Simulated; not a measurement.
# An O–Si split interstitial in antifluorite Mg2Si, 97 atoms, charge 0

How does the host give way around this defect, what does it cost to form, and which levels does it put into the gap? The levels of theory are PBEsol and r²SCAN.

All numbers are computed with an electronic-structure code (PAW, plane waves).

## Step 1: Starting point

97 atoms (64 Mg, 32 Si, 1 O); a = 12.649 Å, b = 12.649 Å, c = 12.649 Å, α = 90.00°, β = 90.00°, γ = 90.00°. All atoms were shaken off their sites by about 0.02 Å along each axis. Defect site 1: (0.500, 0.500, 0.500).

Steps to follow: (2) PBEsol relaxation at the single k point (¼, ¼, ¼), on 1 × NVIDIA H100 80GB HBM3 with 4 threads of AMD EPYC 7R13; (3) r²SCAN single point at the single k point (¼, ¼, ¼), on 1 × NVIDIA H100 80GB HBM3 with 4 threads of AMD EPYC 7R13.

## Step 2: PBEsol relaxation in the fixed cell

Input file in.yaml:

```yaml
crystal:
  lattice:
    - [12.649498, 0.000000, 0.000000]
    - [0.000000, 12.649498, 0.000000]
    - [0.000000, 0.000000, 12.649498]
  atoms:
    - { symbol: Mg, position: [0.376704, 0.126486, 0.123114] }
    - { symbol: Mg, position: [0.374242, 0.123716, 0.625624] }
    - { symbol: Mg, position: [0.374424, 0.625325, 0.124002] }
    - { symbol: Mg, position: [0.373031, 0.624255, 0.626342] }
    - { symbol: Mg, position: [0.875140, 0.125376, 0.124889] }
    - { symbol: Mg, position: [0.872985, 0.121625, 0.626273] }
    - { symbol: Mg, position: [0.878780, 0.624304, 0.121846] }
    - { symbol: Mg, position: [0.874943, 0.622262, 0.625924] }
    - { symbol: Mg, position: [0.125976, 0.377647, 0.121850] }
    - { symbol: Mg, position: [0.124021, 0.373566, 0.624840] }
    - { symbol: Mg, position: [0.123547, 0.879060, 0.125858] }
    - { symbol: Mg, position: [0.124927, 0.875122, 0.624656] }
    - { symbol: Mg, position: [0.620625, 0.374919, 0.122838] }
    - { symbol: Mg, position: [0.623811, 0.374575, 0.622802] }
    - { symbol: Mg, position: [0.623767, 0.874745, 0.129323] }
    - { symbol: Mg, position: [0.624293, 0.874219, 0.623708] }
    - { symbol: Mg, position: [0.123385, 0.127294, 0.374099] }
    - { symbol: Mg, position: [0.125816, 0.122765, 0.874602] }
    - { symbol: Mg, position: [0.124260, 0.624126, 0.374455] }
    - { symbol: Mg, position: [0.127345, 0.626886, 0.876810] }
    - { symbol: Mg, position: [0.626680, 0.124167, 0.372254] }
    - { symbol: Mg, position: [0.624245, 0.125252, 0.876893] }
    - { symbol: Mg, position: [0.625510, 0.621314, 0.374514] }
    - { symbol: Mg, position: [0.624688, 0.626026, 0.875062] }
    - { symbol: Mg, position: [0.124054, 0.125438, 0.126914] }
    - { symbol: Mg, position: [0.122863, 0.125769, 0.623543] }
    - { symbol: Mg, position: [0.124933, 0.626092, 0.124926] }
    - { symbol: Mg, position: [0.125102, 0.626056, 0.623406] }
    - { symbol: Mg, position: [0.628248, 0.124130, 0.123753] }
    - { symbol: Mg, position: [0.625227, 0.124342, 0.624143] }
    - { symbol: Mg, position: [0.627015, 0.624787, 0.125304] }
    - { symbol: Mg, position: [0.627716, 0.625865, 0.625214] }
    - { symbol: Mg, position: [0.376296, 0.376999, 0.375823] }
    - { symbol: Mg, position: [0.376070, 0.372178, 0.874919] }
    - { symbol: Mg, position: [0.375606, 0.876412, 0.375820] }
    - { symbol: Mg, position: [0.375189, 0.873399, 0.872728] }
    - { symbol: Mg, position: [0.877870, 0.372285, 0.375695] }
    - { symbol: Mg, position: [0.875871, 0.373102, 0.875605] }
    - { symbol: Mg, position: [0.873870, 0.874815, 0.374731] }
    - { symbol: Mg, position: [0.873367, 0.872310, 0.874773] }
    - { symbol: Mg, position: [0.378170, 0.373733, 0.124227] }
    - { symbol: Mg, position: [0.373462, 0.374438, 0.627018] }
    - { symbol: Mg, position: [0.374940, 0.873368, 0.124523] }
    - { symbol: Mg, position: [0.373108, 0.873324, 0.623469] }
    - { symbol: Mg, position: [0.875685, 0.377932, 0.126783] }
    - { symbol: Mg, position: [0.876159, 0.374705, 0.625987] }
    - { symbol: Mg, position: [0.875653, 0.877306, 0.125696] }
    - { symbol: Mg, position: [0.878706, 0.875119, 0.624520] }
    - { symbol: Mg, position: [0.374138, 0.125036, 0.376675] }
    - { symbol: Mg, position: [0.376129, 0.128502, 0.878313] }
    - { symbol: Mg, position: [0.372658, 0.625087, 0.375675] }
    - { symbol: Mg, position: [0.375227, 0.626536, 0.874505] }
    - { symbol: Mg, position: [0.874075, 0.123525, 0.377164] }
    - { symbol: Mg, position: [0.877735, 0.128662, 0.874062] }
    - { symbol: Mg, position: [0.875384, 0.625448, 0.373512] }
    - { symbol: Mg, position: [0.874151, 0.626799, 0.874904] }
    - { symbol: Mg, position: [0.123910, 0.376699, 0.372128] }
    - { symbol: Mg, position: [0.124415, 0.374265, 0.874736] }
    - { symbol: Mg, position: [0.124185, 0.875886, 0.373935] }
    - { symbol: Mg, position: [0.123434, 0.874002, 0.873216] }
    - { symbol: Mg, position: [0.622051, 0.374864, 0.375596] }
    - { symbol: Mg, position: [0.621848, 0.375846, 0.874342] }
    - { symbol: Mg, position: [0.624751, 0.874800, 0.375817] }
    - { symbol: Mg, position: [0.621999, 0.872026, 0.873897] }
    - { symbol: Si, position: [0.998832, 0.997926, 0.000732] }
    - { symbol: Si, position: [0.996696, 0.998277, 0.501606] }
    - { symbol: Si, position: [0.999312, 0.501170, 0.996619] }
    - { symbol: Si, position: [0.998116, 0.501758, 0.500555] }
    - { symbol: Si, position: [0.503579, 0.999458, 0.000947] }
    - { symbol: Si, position: [0.499969, 0.997111, 0.501899] }
    - { symbol: Si, position: [0.499427, 0.499907, 0.001570] }
    - { symbol: Si, position: [0.446952, 0.445851, 0.497432] }
    - { symbol: Si, position: [0.248397, 0.248948, 0.002924] }
    - { symbol: Si, position: [0.248144, 0.250536, 0.498248] }
    - { symbol: Si, position: [0.251884, 0.750465, 0.002117] }
    - { symbol: Si, position: [0.249650, 0.750978, 0.499186] }
    - { symbol: Si, position: [0.750491, 0.250047, 0.996674] }
    - { symbol: Si, position: [0.748658, 0.249276, 0.500671] }
    - { symbol: Si, position: [0.749027, 0.747136, 0.998977] }
    - { symbol: Si, position: [0.749135, 0.749711, 0.500018] }
    - { symbol: Si, position: [0.250404, 0.001987, 0.250155] }
    - { symbol: Si, position: [0.251010, 0.003946, 0.750622] }
    - { symbol: Si, position: [0.251690, 0.500544, 0.249184] }
    - { symbol: Si, position: [0.251196, 0.498650, 0.748420] }
    - { symbol: Si, position: [0.750831, 0.000146, 0.248190] }
    - { symbol: Si, position: [0.752533, 0.996612, 0.750629] }
    - { symbol: Si, position: [0.746640, 0.501270, 0.249136] }
    - { symbol: Si, position: [0.752643, 0.501113, 0.751070] }
    - { symbol: Si, position: [0.998244, 0.251200, 0.252869] }
    - { symbol: Si, position: [0.000282, 0.250379, 0.749704] }
    - { symbol: Si, position: [0.003458, 0.750638, 0.251122] }
    - { symbol: Si, position: [0.000117, 0.752150, 0.751556] }
    - { symbol: Si, position: [0.499523, 0.252156, 0.249932] }
    - { symbol: Si, position: [0.498807, 0.250299, 0.750465] }
    - { symbol: Si, position: [0.502261, 0.748261, 0.250235] }
    - { symbol: Si, position: [0.500080, 0.749237, 0.748959] }
    - { symbol: O, position: [0.554257, 0.552820, 0.500875] }
  symmetry: { detect: false }
kpoints:
  mp_grid: { grid: [1, 1, 1], shift: [0.25, 0.25, 0.25] }
hamiltonian:
  xc: pbesol
scf:
  occupations: { method: fermi_dirac, width: 0.01 }
relax:
  f_tol: 0.03
  max_steps: 80
  escape_saddle: false
  adjacent_minimum: "off"
output:
  forces: true
  eigenvalues: true
  populations: true
```

Launch:

```
$ dft run in.yaml --threads 4 --pin off --max-ram 42750MiB --runs-dir r --events-out ev --progress --plain --backend cuda --devices 0, --max-vram 37GiB
```

Further steps of the session: Single point with r²SCAN.

What does the calculation give? Wanted: for each run, formation energy; host gap; top filled to lowest empty.

As calculated:

| level | time | formation energy (eV) | host gap (eV) | top filled to lowest empty (eV) |
| --- | --- | --- | --- | --- |
| PBEsol, relaxation | 24 s (GPU) | -3.21 | 0.07 | 0.50 |
| r²SCAN | 15 s (GPU) | -3.21 | 0.41 | 0.82 |

| quantity | value |
| --- | --- |
| relaxation | 16 recorded steps, 4.31 eV gained |
| largest shift | 1.15 Å (O97) |

Relaxation gains 4.31 eV, with shifts up to 1.15 Å (O97). The formation energy goes from -3.21 eV (PBEsol) to -3.21 eV (r²SCAN). The reservoirs are the elements' reference phases; where the defect changes the composition, the value depends on that choice. r²SCAN shows no level inside the gap that the count of atoms sharing it marks as tightly localised. The host's edges were read at Γ, so band-like levels at this k point need not coincide with them. One k point and a cell of this size can leave errors of several tenths of an eV.
